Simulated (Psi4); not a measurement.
# PBE0/def2-TZVP (density fitting) run of C7H14 (methylcyclohexane)

What is the vertical ionisation energy of C7H14 (methylcyclohexane) at PBE0/def2-TZVP (density fitting)? 

The calculation is run with Psi4 1.11.

### 1 The system as given

C7H14: 21 atoms, total charge 0, spin state singlet. As SMILES, `CC1CCCCC1`. Geometry: relaxed at PBE0-D4/def2-TZVP. This is one conformer, not always the lowest.

Some bond lengths: C1–C2 1.518 Å, C2–C3 1.525 Å, C3–C4 1.522 Å, C4–C5 1.522 Å, C5–C6 1.522 Å, C2–C7 1.525 Å, C6–C7 1.522 Å, C1–H8 1.093 Å, C1–H9 1.095 Å, C1–H10 1.093 Å, C2–H11 1.100 Å, C3–H12 1.099 Å, C3–H13 1.095 Å, C4–H14 1.097 Å, C4–H15 1.094 Å, C5–H16 1.097 Å. Some angles: C1–C2–C3 111.5°, C1–C2–C7 111.5°, C3–C2–C7 110.2°, C2–C3–C4 112.2°, C3–C4–C5 111.3°, C4–C5–C6 111.1°, C5–C6–C7 111.3°, C2–C7–C6 112.2°, C1–C2–H11 108.3°, C3–C2–H11 107.5°.

### 2 A single-point energy at PBE0/def2-TZVP (density fitting)

File job.json:

```json
{
  "schema_name": "qcschema_input",
  "schema_version": 1,
  "molecule": {
    "schema_name": "qcschema_molecule",
    "schema_version": 2,
    "symbols": ["C", "C", "C", "C", "C", "C", "C", "H", "H", "H", "H", "H", "H", "H", "H", "H", "H", "H", "H", "H", "H"],
    "geometry": [4.53927333, 0.04854706, 0.67092836, 1.87627127, 0.27091114, -0.37429805, 0.57853965, -2.2983983, -0.52005263, -2.10882097, -2.10250929, -1.52589715, -3.67674563, -0.26004521, 0.02993326, -2.40754888, 2.31708769, 0.17547997, 0.28092669, 2.10441791, 1.17486163, 5.69421725, -1.2267913, -0.47299845, 4.50591966, -0.69655305, 2.6005655, 5.48385293, 1.88532306, 0.72503122, 1.99555079, 1.02343787, -2.30816818, 0.54055616, -3.12872506, 1.38254253, 1.69629376, -3.58371442, -1.69551897, -2.05279059, -1.45342616, -3.49472721, -3.00179215, -3.96734772, -1.54932976, -3.90568595, -1.01404594, 1.94836433, -5.5779235, -0.08311015, -0.76350605, -2.36472768, 3.1615685, -1.71813899, -3.51320874, 3.59860546, 1.36326732, 0.23177491, 1.43949888, 3.14112166, 1.18604881, 3.96523122, 1.21053966],
    "molecular_charge": 0,
    "molecular_multiplicity": 1,
    "fix_symmetry": "c1"
  },
  "driver": "energy",
  "model": {
    "method": "pbe0",
    "basis": "def2-TZVP"
  },
  "keywords": {
    "puream": true,
    "e_convergence": 1e-09,
    "d_convergence": 1e-08,
    "scf_type": "df",
    "dft_radial_points": 99,
    "dft_spherical_points": 590,
    "scf_properties": ["MULLIKEN_CHARGES", "WIBERG_LOWDIN_INDICES", "QUADRUPOLE"]
  }
}
```

Command:

```
$ psi4 --qcschema job.json -n 1 --memory 2200MB
```

stdout, shortened:

```text
[...]
  Running in c1 symmetry.
[...]
  Nuclear repulsion =  330.166103793948253
[...]
  Multiplicity = 1
[...]
  Nalpha       = 28
  Nbeta        = 28
[...]
    Number of basis functions: 301
[...]
   @DF-RKS iter   1:  -274.13891911516646    4.81487e-01   4.12597e-03 DIIS/ADIIS
[...]
   @DF-RKS iter  12:  -274.94755765095414   -4.54747e-12   4.15446e-09 DIIS
[...]
    Orbital Energies [Eh]
    ---------------------
    Doubly Occupied:
       1A    -10.216311     2A    -10.209032     3A    -10.208930
       4A    -10.208642     5A    -10.207635     6A    -10.207623
       7A    -10.202386     8A     -0.860769     9A     -0.786019
      10A     -0.760736    11A     -0.691939    12A     -0.624005
      13A     -0.598705    14A     -0.564710    15A     -0.487800
      16A     -0.459894    17A     -0.450692    18A     -0.446258
      19A     -0.423727    20A     -0.393249    21A     -0.385858
      22A     -0.375609    23A     -0.359173    24A     -0.346745
      25A     -0.336922    26A     -0.320415    27A     -0.305679
      28A     -0.301276
[...]
  @DF-RKS Final Energy:  -274.94755765095414
   => Energetics <=
    Nuclear Repulsion Energy =            330.1661037939482526
    One-Electron Energy =               -1023.4148103746019842
    Two-Electron Energy =                 450.9690578160665382
    DFT Exchange-Correlation Energy =     -32.6679088863668809
    Empirical Dispersion Energy =           0.0000000000000000
    VV10 Nonlocal Energy =                  0.0000000000000000
    Total Energy =                       -274.9475576509541384
[...]
 Multipole Moments:
 ------------------------------------------------------------------------------------
     Multipole            Electronic (a.u.)      Nuclear  (a.u.)        Total (a.u.)
 ------------------------------------------------------------------------------------
 L = 1.  Multiply by 2.5417464519 to convert [e a0] to [Debye]
 Dipole X            :         -1.2032684            1.1698675           -0.0334008
 Dipole Y            :          0.1129708           -0.1019684            0.0110024
 Dipole Z            :         -0.5046978            0.4702474           -0.0344504
 Magnitude           :                                                    0.0492290
 L = 2.  Multiply by 1.3450342976 to convert [e a0^2] to [Debye ang]
 Quadrupole XX       :       -493.7605670          458.3927590          -35.3678080
 Quadrupole XY       :          2.5268950           -2.4386722            0.0882228
[...]
  Mulliken Charges: (a.u.)
   Center  Symbol    Alpha    Beta     Spin     Total
       1     C     3.17667  3.17667  0.00000 -0.35335
       2     C     3.02937  3.02937  0.00000 -0.05874
       3     C     3.10407  3.10407  0.00000 -0.20814
       4     C     3.08617  3.08617  0.00000 -0.17235
       5     C     3.09786  3.09786  0.00000 -0.19572
       6     C     3.08617  3.08617  0.00000 -0.17234
       7     C     3.10407  3.10407  0.00000 -0.20814
       8     H     0.44031  0.44031  0.00000  0.11938
       9     H     0.44466  0.44466  0.00000  0.11068
      10     H     0.44031  0.44031  0.00000  0.11938
      11     H     0.46811  0.46811  0.00000  0.06379
[...]
```

The result, in JSON:

```text
{
 "driver": "energy",
 "model": {
  "method": "pbe0",
  "basis": "def2-TZVP"
 },
 "success": true,
 "return_result": -274.94755765095414,
 "properties": {
  "calcinfo_nbasis": 301,
  "calcinfo_nmo": 301,
  "calcinfo_nalpha": 28,
  "calcinfo_nbeta": 28,
  "calcinfo_natom": 21,
  "nuclear_repulsion_energy": 330.16610379394825,
  "return_energy": -274.94755765095414,
  "scf_one_electron_energy": -1023.414810374602,
  "scf_two_electron_energy": 450.96905781606654,
  "scf_xc_energy": -32.66790888636688,
  "scf_dipole_moment": [-0.03340083840502195, 0.011002437286686984, -0.034450375063765803],
  "scf_total_energy": -274.94755765095414,
  "scf_iterations": 12
 }
}
```

Wall time 2 min (1 thread of Intel Xeon 6975P-C (Granite Rapids), shared host); peak memory 1.8 GiB.

### 3 The doublet cation: energy and forces at UPBE0/def2-TZVP (density fitting)

File job.json:

```json
{
 "schema_name": "qcschema_input",
 "schema_version": 1,
 "molecule": {
  "schema_name": "qcschema_molecule",
  "schema_version": 2,
  "symbols": ["C", "C", "C", "C", "C", "C", "C", "H", "H", "H", "H", "H", "H", "H", "H", "H", "H", "H", "H", "H", "H"],
  "geometry": [4.53927333, 0.04854706, 0.67092836, 1.87627127, 0.27091114, -0.37429805, 0.57853965, -2.2983983, -0.52005263, -2.10882097, -2.10250929, -1.52589715, -3.67674563, -0.26004521, 0.02993326, -2.40754888, 2.31708769, 0.17547997, 0.28092669, 2.10441791, 1.17486163, 5.69421725, -1.2267913, -0.47299845, 4.50591966, -0.69655305, 2.6005655, 5.48385293, 1.88532306, 0.72503122, 1.99555079, 1.02343787, -2.30816818, 0.54055616, -3.12872506, 1.38254253, 1.69629376, -3.58371442, -1.69551897, -2.05279059, -1.45342616, -3.49472721, -3.00179215, -3.96734772, -1.54932976, -3.90568595, -1.01404594, 1.94836433, -5.5779235, -0.08311015, -0.76350605, -2.36472768, 3.1615685, -1.71813899, -3.51320874, 3.59860546, 1.36326732, 0.23177491, 1.43949888, 3.14112166, 1.18604881, 3.96523122, 1.21053966],
  "molecular_charge": 1,
  "molecular_multiplicity": 2,
  "fix_symmetry": "c1"
 },
 "driver": "gradient",
 "model": {
  "method": "pbe0",
  "basis": "def2-TZVP"
 },
 "keywords": {
  "reference": "uks",
  "puream": true,
  "e_convergence": 1e-09,
  "d_convergence": 1e-08,
  "scf_type": "df",
  "dft_radial_points": 99,
  "dft_spherical_points": 590,
  "maxiter": 100,
  "scf_properties": ["MAYER_INDICES", "MULLIKEN_CHARGES", "LOWDIN_CHARGES"]
 }
}
```

Command:

```
$ psi4 --qcschema job.json -n 1 --memory 2200MB
```

stdout, shortened:

```text
[...]
  Running in c1 symmetry.
[...]
  Nuclear repulsion =  330.166103793948253
[...]
  Multiplicity = 2
[...]
  Nalpha       = 28
  Nbeta        = 27
[...]
    Number of basis functions: 301
[...]
   @DF-UKS iter   1:  -273.96494777590505    6.55458e-01   3.60010e-03 ADIIS/DIIS
[...]
   @DF-UKS iter  21:  -274.57581244225980   -3.51861e-11   7.14391e-09 DIIS
[...]
   @S^2 Observed:                7.528512283E-01
[...]
  @DF-UKS Final Energy:  -274.57581244225980
   => Energetics <=
    Nuclear Repulsion Energy =            330.1661037939482526
    One-Electron Energy =               -1012.0254396995520665
    Two-Electron Energy =                 439.6873573642415636
    DFT Exchange-Correlation Energy =     -32.4038339008976379
    Empirical Dispersion Energy =           0.0000000000000000
    VV10 Nonlocal Energy =                  0.0000000000000000
    Total Energy =                       -274.5758124422598030
[...]
  -Total Gradient:
     Atom            X                  Y                   Z
    ------   -----------------  -----------------  -----------------
       1       -0.020083308980     0.009022285690    -0.026992488155
       2        0.046003811821    -0.008602035450     0.030530792808
       3       -0.030810001339     0.010286463084    -0.027103469842
       4        0.031098795761    -0.017231538328     0.027193546072
       5       -0.043613418068     0.005611420595    -0.022300185006
       6        0.030057459642    -0.001803017239     0.033133293510
       7       -0.030582143489     0.006873802989    -0.028422738571
       8        0.006258780623     0.001488291015     0.003201489784
       9       -0.002690410307    -0.000539443704     0.000927406454
      10        0.006523741579    -0.002498016454     0.001663911674
      11        0.003892198230     0.000635800476    -0.000972399134
      12       -0.004481558099    -0.000580581001     0.000909208745
[...]
```

Wall time 5.9 min (1 thread of Intel Xeon 6975P-C (Granite Rapids), shared host); peak memory 1.8 GiB.

### 4 Results

At PBE0/def2-TZVP (density fitting):

```
                                          quantity          value
                       singlet C7H14: total energy  -274.94756 Eh
                      singlet C7H14: dipole moment         0.13 D
                        singlet C7H14: HOMO energy       -8.20 eV
                        singlet C7H14: LUMO energy        1.21 eV
                      singlet C7H14: HOMO–LUMO gap        9.41 eV
                      doublet cation: total energy  -274.57581 Eh
doublet cation: HOMO energy (highest over α and β)      -13.62 eV
 doublet cation: LUMO energy (lowest over α and β)      -11.92 eV
                              doublet cation: ⟨S²⟩          0.753
          doublet cation: largest force on an atom     2.873 eV/Å
vertical ionisation energy (to the doublet cation)      10.116 eV
```

In words: The vertical ionisation energy comes to 10.12 eV (233 kcal/mol). The negative HOMO energy of the first species, 8.20 eV, lies 1.92 eV below that difference. Mulliken charges (singlet C7H14) run from -0.35 on C1 to +0.12 on H8.
